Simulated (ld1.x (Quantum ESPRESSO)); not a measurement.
# Mn: generating and testing an ultrasoft potential, part 2 of 2

Task: generate the file, and judge it by its errors in other configurations, its logarithmic derivatives, its ghosts and its cutoff.

ld1.x (Quantum ESPRESSO) 7.5; LDA (PW92), scalar-relativistic. Earlier steps stand in the parts before.

### 3 Testing the new file in other configurations

Contents of Mn.test.in:

```
 &input
   title='Mn', zed=25., rel=1, dft='PW', iswitch=2,
   config='[Ar] 3d5 4s2 4p0'
 /
 &test
   file_pseudo='Mn.UPF', nconf=10,
   configts(1)='3s2 3p6 3d5 4s2 4p0',
   configts(2)='3s2 3p6 3d5 4s1 4p0',
   configts(3)='3s2 3p6 3d5 4s0 4p0',
   configts(4)='3s2 3p6 3d4 4s0 4p0',
   configts(5)='3s2 3p6 3d5 4s1.5 4p0',
   configts(6)='3s2 3p6 3d4 4s2 4p0',
   configts(7)='3s1 3p6 3d5 4s2 4p0',
   configts(8)='3s2 3p6 3d6 4s0 4p0',
   configts(9)='3s2 3p6 3d5 4s2 4p0', lsdts(9)=1,
   configts(10)='3s2 3p6 3d5 4s1 4p0', lsdts(10)=1
 /
```

Launch:

```bash
ld1.x < Mn.test.in > Mn.test.out
```

Mn.test.out, the pseudopotential blocks:

```text
     ---------------------- Testing the pseudopotential ----------------------

     Mn
     scalar relativistic calculation

     atomic number is 25.00   valence charge is 15.00
     dft =PW   lsd =0 sic =0 latt =0  beta=0.20 tr2=1.0E-14
     mesh =1187 r(mesh) = 100.09544 xmin = -7.00 dx = 0.01250

     n l     nl             e AE (Ry)        e PS (Ry)    De AE-PS (Ry)
     1 0     3S   1( 2.00)       -6.27732       -6.27727       -0.00005
     2 1     3P   1( 6.00)       -4.00492       -4.00487       -0.00005
     3 2     3D   1( 5.00)       -0.51516       -0.51512       -0.00004
     2 0     4S   1( 2.00)       -0.38828       -0.38827       -0.00001
     3 1     4P   1( 0.00)       -0.10807       -0.10806       -0.00000

     eps = 7.9E-16  iter =  6

     Etot =   -2312.282994 Ry,   -1156.141497 Ha,  -31460.212834 eV
     Etotps =  -209.093626 Ry,    -104.546813 Ha,   -2844.863708 eV

     Ekin =      44.464018 Ry,      22.232009 Ha,     604.963779 eV
     Encl =    -408.889266 Ry,    -204.444633 Ha,   -5563.221881 eV
     Ehrt =     176.012359 Ry,      88.006179 Ha,    2394.770140 eV
     Ecxc =     -22.010943 Ry,     -11.005471 Ha,    -299.474132 eV
     (Ecc =      -0.008892 Ry,      -0.004446 Ha,      -0.120986 eV)
     Epseu=       1.330207 Ry,       0.665103 Ha,      18.098386 eV

     ---------------------- End of pseudopotential test ----------------------

     ---------------------- Testing the pseudopotential ----------------------

     Mn
     [...]
     n l     nl             e AE (Ry)        e PS (Ry)    De AE-PS (Ry)
     1 0     3S   1( 2.00)       -6.88757       -6.88817        0.00059
     2 1     3P   1( 6.00)       -4.61578       -4.61557       -0.00021
     3 2     3D   1( 5.00)       -1.11826       -1.11883        0.00057
     2 0     4S   1( 1.00)       -0.89400       -0.89405        0.00005
     3 1     4P   1( 0.00)       -0.54310       -0.54390        0.00080

     eps = 1.4E-15  iter = 10

     Etot =   -2311.647476 Ry,   -1155.823738 Ha,  -31451.566162 eV
     Etotps =  -208.458043 Ry,    -104.229022 Ha,   -2836.216165 eV
     dEtot_ae =       0.635519 Ry
     dEtot_ps =       0.635583 Ry,   Delta E=      -0.000064 Ry

     [...]
     ---------------------- End of pseudopotential test ----------------------

     ---------------------- Testing the pseudopotential ----------------------

     Mn
     [...]
     n l     nl             e AE (Ry)        e PS (Ry)    De AE-PS (Ry)
     1 0     3S   1( 2.00)       -7.59333       -7.59501        0.00168
     2 1     3P   1( 6.00)       -5.32158       -5.32121       -0.00037
     3 2     3D   1( 5.00)       -1.80966       -1.81123        0.00157
     2 0     4S   1( 0.00)       -1.43895       -1.43934        0.00039
     3 1     4P   1( 0.00)       -1.02183       -1.02525        0.00342

     eps = 3.4E-15  iter =  9

     Etot =   -2310.481058 Ry,   -1155.240529 Ha,  -31435.696246 eV
     Etotps =  -207.291349 Ry,    -103.645675 Ha,   -2820.342484 eV
     dEtot_ae =       1.801936 Ry
     dEtot_ps =       1.802277 Ry,   Delta E=      -0.000341 Ry

     [...]
     ---------------------- End of pseudopotential test ----------------------

     ---------------------- Testing the pseudopotential ----------------------

     Mn
     [...]
     n l     nl             e AE (Ry)        e PS (Ry)    De AE-PS (Ry)
     1 0     3S   1( 2.00)       -8.92342       -8.91661       -0.00681  !
     2 1     3P   1( 6.00)       -6.63290       -6.62605       -0.00685  !
     3 2     3D   1( 4.00)       -3.04968       -3.04207       -0.00761  !
     2 0     4S   1( 0.00)       -2.21712       -2.21770        0.00058
     3 1     4P   1( 0.00)       -1.71334       -1.71256       -0.00078

     eps = 8.6E-17  iter = 11

     Etot =   -2308.069150 Ry,   -1154.034575 Ha,  -31402.880565 eV
     Etotps =  -204.881697 Ry,    -102.440849 Ha,   -2787.557501 eV
     dEtot_ae =       4.213844 Ry
     dEtot_ps =       4.211929 Ry,   Delta E=       0.001915 Ry

     [...]
     ---------------------- End of pseudopotential test ----------------------

     ---------------------- Testing the pseudopotential ----------------------

     Mn
     [...]
     n l     nl             e AE (Ry)        e PS (Ry)    De AE-PS (Ry)
     1 0     3S   1( 2.00)       -6.56860       -6.56882        0.00023
     2 1     3P   1( 6.00)       -4.29655       -4.29642       -0.00013
     3 2     3D   1( 5.00)       -0.80366       -0.80388        0.00023
     2 0     4S   1( 1.50)       -0.63280       -0.63280        0.00000
     3 1     4P   1( 0.00)       -0.31523       -0.31549        0.00026

     eps = 5.5E-16  iter =  9

     Etot =   -2312.028554 Ry,   -1156.014277 Ha,  -31456.750992 eV
     Etotps =  -208.839167 Ry,    -104.419583 Ha,   -2841.401612 eV
     dEtot_ae =       0.254441 Ry
     dEtot_ps =       0.254459 Ry,   Delta E=      -0.000019 Ry

     [...]
     ---------------------- End of pseudopotential test ----------------------

     ---------------------- Testing the pseudopotential ----------------------

     Mn
     [...]
     n l     nl             e AE (Ry)        e PS (Ry)    De AE-PS (Ry)
     1 0     3S   1( 2.00)       -7.34758       -7.34194       -0.00564  !
     2 1     3P   1( 6.00)       -5.06052       -5.05658       -0.00394
     3 2     3D   1( 4.00)       -1.50717       -1.50115       -0.00603  !
     2 0     4S   1( 2.00)       -1.01343       -1.01351        0.00008
     3 1     4P   1( 0.00)       -0.62548       -0.62264       -0.00285

     eps = 1.3E-16  iter = 11

     Etot =   -2311.294352 Ry,   -1155.647176 Ha,  -31446.761676 eV
     Etotps =  -208.107501 Ry,    -104.053751 Ha,   -2831.446797 eV
     dEtot_ae =       0.988642 Ry
     dEtot_ps =       0.986125 Ry,   Delta E=       0.002517 Ry

     [...]
     ---------------------- End of pseudopotential test ----------------------

     ---------------------- Testing the pseudopotential ----------------------

     Mn
     [...]
     n l     nl             e AE (Ry)        e PS (Ry)    De AE-PS (Ry)
     1 0     3S   1( 1.00)       -7.44828       -7.44228       -0.00600  !
     2 1     3P   1( 6.00)       -5.15747       -5.14925       -0.00822  !
     3 2     3D   1( 5.00)       -1.58483       -1.57901       -0.00582  !
     2 0     4S   1( 2.00)       -1.02344       -1.02368        0.00025
     3 1     4P   1( 0.00)       -0.63051       -0.62954       -0.00097

     eps = 5.4E-15  iter = 16

     Etot =   -2305.443419 Ry,   -1152.721710 Ha,  -31367.155676 eV
     Etotps =  -202.255301 Ry,    -101.127651 Ha,   -2751.823562 eV
     dEtot_ae =       6.839575 Ry
     dEtot_ps =       6.838325 Ry,   Delta E=       0.001250 Ry

     [...]
     ---------------------- End of pseudopotential test ----------------------

     ---------------------- Testing the pseudopotential ----------------------

     Mn
     [...]
     n l     nl             e AE (Ry)        e PS (Ry)    De AE-PS (Ry)
     1 0     3S   1( 2.00)       -6.51097       -6.51172        0.00076
     2 1     3P   1( 6.00)       -4.25094       -4.25076       -0.00018
     3 2     3D   1( 6.00)       -0.80881       -0.81037        0.00156
     2 0     4S   1( 0.00)       -0.77990       -0.77867       -0.00124
     3 1     4P   1( 0.00)       -0.45848       -0.45859        0.00011

     eps = 6.6E-16  iter = 13

     Etot =   -2311.767823 Ry,   -1155.883912 Ha,  -31453.203574 eV
     Etotps =  -208.580307 Ry,    -104.290153 Ha,   -2837.879644 eV
     dEtot_ae =       0.515171 Ry
     dEtot_ps =       0.513319 Ry,   Delta E=       0.001852 Ry

     [...]
     ---------------------- End of pseudopotential test ----------------------

     ---------------------- Testing the pseudopotential ----------------------

     Mn
     [...]
     n l     nl             e AE (Ry)        e PS (Ry)    De AE-PS (Ry)
     1 0     3S   1( 1.00)       -6.38306       -6.39206        0.00900  !
     2 1     3P   1( 3.00)       -4.10915       -4.11807        0.00893  !
     3 2     3D   1( 5.00)       -0.61095       -0.61440        0.00345
     2 0     4S   1( 1.00)       -0.41835       -0.41858        0.00023
     3 1     4P   1( 0.00)       -0.12182       -0.12156       -0.00026
     1 0     3S   2( 1.00)       -6.02023       -5.97972       -0.04050  !
     2 1     3P   2( 3.00)       -3.75518       -3.71025       -0.04493  !
     3 2     3D   2( 0.00)       -0.30475       -0.28172       -0.02303  !
     2 0     4S   2( 1.00)       -0.34166       -0.34014       -0.00152
     3 1     4P   2( 0.00)       -0.09220       -0.09460        0.00240

     eps = 3.4E-15  iter = 19

     Etot =   -2312.668648 Ry,   -1156.334324 Ha,  -31465.459924 eV
     Etotps =  -209.516668 Ry,    -104.758334 Ha,   -2850.619494 eV
     dEtot_ae =      -0.385654 Ry
     dEtot_ps =      -0.423042 Ry,   Delta E=       0.037388 Ry

     [...]
     ---------------------- End of pseudopotential test ----------------------

     ---------------------- Testing the pseudopotential ----------------------

     Mn
     [...]
     n l     nl             e AE (Ry)        e PS (Ry)    De AE-PS (Ry)
     1 0     3S   1( 1.00)       -6.99234       -7.00105        0.00871  !
     2 1     3P   1( 3.00)       -4.71893       -4.72704        0.00811  !
     3 2     3D   1( 5.00)       -1.21654       -1.21955        0.00301
     2 0     4S   1( 1.00)       -0.94481       -0.94446       -0.00035
     3 1     4P   1( 0.00)       -0.57849       -0.57780       -0.00069
     1 0     3S   2( 1.00)       -6.61886       -6.57673       -0.04213  !
     2 1     3P   2( 3.00)       -4.35245       -4.30554       -0.04692  !
     3 2     3D   2( 0.00)       -0.87520       -0.84915       -0.02604  !
     2 0     4S   2( 0.00)       -0.76093       -0.75860       -0.00233
     3 1     4P   2( 0.00)       -0.44602       -0.45075        0.00473

     eps = 3.7E-15  iter = 14

     Etot =   -2312.111987 Ry,   -1156.055994 Ha,  -31457.886166 eV
     Etotps =  -208.962002 Ry,    -104.481001 Ha,   -2843.072874 eV
     dEtot_ae =       0.171007 Ry
     dEtot_ps =       0.131624 Ry,   Delta E=       0.039383 Ry

     [...]
     ---------------------- End of pseudopotential test ----------------------
```

Excitation and ionisation energies from 3s2 3p6 3d5 4s2 4p0, with the error of the potential. Spin-polarised rows fill open shells by Hund's rule and count from the unpolarised reference.

| valence configuration | charge | ΔE all-electron (eV) | error AE − PS (meV) |
| --- | --- | --- | --- |
| 3s2 3p6 3d5 4s1 4p0 | +1 | 8.647 | -0.9 |
| 3s2 3p6 3d5 4s0 4p0 | +2 | 24.517 | -4.6 |
| 3s2 3p6 3d4 4s0 4p0 | +3 | 57.332 | +26 |
| 3s2 3p6 3d5 4s1.5 4p0 | +0.5 | 3.462 | -0.3 |
| 3s2 3p6 3d4 4s2 4p0 | +1 | 13.451 | +34 |
| 3s1 3p6 3d5 4s2 4p0 | +1 | 93.057 | +17 |
| 3s2 3p6 3d6 4s0 4p0 | +1 | 7.009 | +25 |
| 3s2 3p6 3d5 4s2 4p0 (spin-polarised) | 0 | -5.247 | +509 |
| 3s2 3p6 3d5 4s1 4p0 (spin-polarised) | +1 | 2.327 | +536 |

### 4 Logarithmic derivatives

Taken from the files of the generation run. The phase is arctan(r·u′/u) with u = r·R, unwrapped, with energies in Ry. A pole is an energy at which the radial function vanishes at the test radius. The pseudo phase is shifted by a multiple of π to meet the all-electron one at the reference energy. Levels narrower than the energy grid can be missing from the poles. Left out: s, where the overlap operator is not positive , so their phases aren't trusted. The last column is the largest difference on the grid between −1 and +1 Ry.

```tsv
channel	radius (bohr)	reference (Ry)	poles AE	poles PS	window around the reference with phases within 0.05 rad (Ry)	largest difference near zero (rad)
p	1.84	-0.11	-3.70	-3.70	the whole range	0.001
d	1.84	-0.52	0.16	0.16	the whole range	0.000
```

Phases (rad) along the scan:

```csv
E (Ry),p AE,p PS,d AE,d PS
-8.00,1.354,1.353,1.379,1.379
-7.52,1.343,1.343,1.373,1.373
-7.04,1.330,1.330,1.366,1.367
-6.56,1.314,1.314,1.359,1.359
-6.08,1.292,1.292,1.350,1.350
-5.60,1.258,1.258,1.341,1.341
-5.12,1.197,1.196,1.329,1.329
-4.64,1.018,1.017,1.316,1.316
-4.16,-0.716,-0.716,1.300,1.300
-3.68,-1.582,-1.582,1.281,1.281
-3.20,-1.708,-1.708,1.255,1.255
-2.72,-1.766,-1.767,1.220,1.221
-2.24,-1.809,-1.809,1.168,1.168
-1.76,-1.847,-1.847,1.077,1.077
-1.28,-1.886,-1.886,0.863,0.863
-0.80,-1.932,-1.932,-0.004,-0.004
-0.32,-1.989,-1.989,-1.257,-1.257
0.16,-2.064,-2.064,-1.571,-1.571
0.64,-2.171,-2.171,-1.699,-1.699
1.12,-2.335,-2.336,-1.783,-1.783
1.60,-2.603,-2.606,-1.858,-1.858
2.08,-3.026,-3.036,-1.939,-1.939
2.56,-3.534,-3.549,-2.043,-2.042
3.04,-3.930,-3.946,-2.195,-2.193
3.52,-4.176,-4.190,-2.447,-2.442
4.00,-4.328,-4.340,-2.884,-2.869
4.48,-4.428,-4.438,-3.471,-3.448
4.96,-4.497,-4.508,-3.932,-3.909
```

### 5 Cutoff and ghost test in a Bessel basis

A separate test, outside the generator: the pseudo-atom's Hamiltonian at the reference potential is diagonalised in spherical Bessel functions j_l(qr) that vanish at 20 bohr, with q² up to the cutoff.

No cutoffs are read. The overlap operator is not positive in s (lowest eigenvalue -7.437), so the test is not defined there. The ghost test is not conclusive.

### 6 Results

This closing draws on all 2 parts.

| quantity | value |
| --- | --- |
| cutoffs | not determined |
| bound ghosts | not determined |
| largest test error (AE − PS), unpolarised tests | +34 meV, for 3s2 3p6 3d4 4s2 4p0 |
| largest phase difference near zero energy, channels read | 0.001 rad |
| lowest eigenvalue of the overlap (Bessel basis) | -7.437 (s) |
| density cutoff estimated by the generator | 312 Ry |

In words: The overlap operator is not positive definite in s, so a plane-wave run would break down once the basis is large enough. The worst unpolarised test, 3s2 3p6 3d4 4s2 4p0, is off by 34 meV on 13.5 eV; by total energies transferability rates as fair. The spin-polarised tests miss by far more, up to 536 meV (3s2 3p6 3d5 4s1 4p0). No cutoffs are read. Ghosts could not be judged. Near zero energy the phases of the channels with partial waves that could be evaluated agree within 0.001 rad.

Time and hardware: the run behind this took 2.8 s on one thread of Intel Xeon Platinum 8488C. The machine was shared with other jobs.
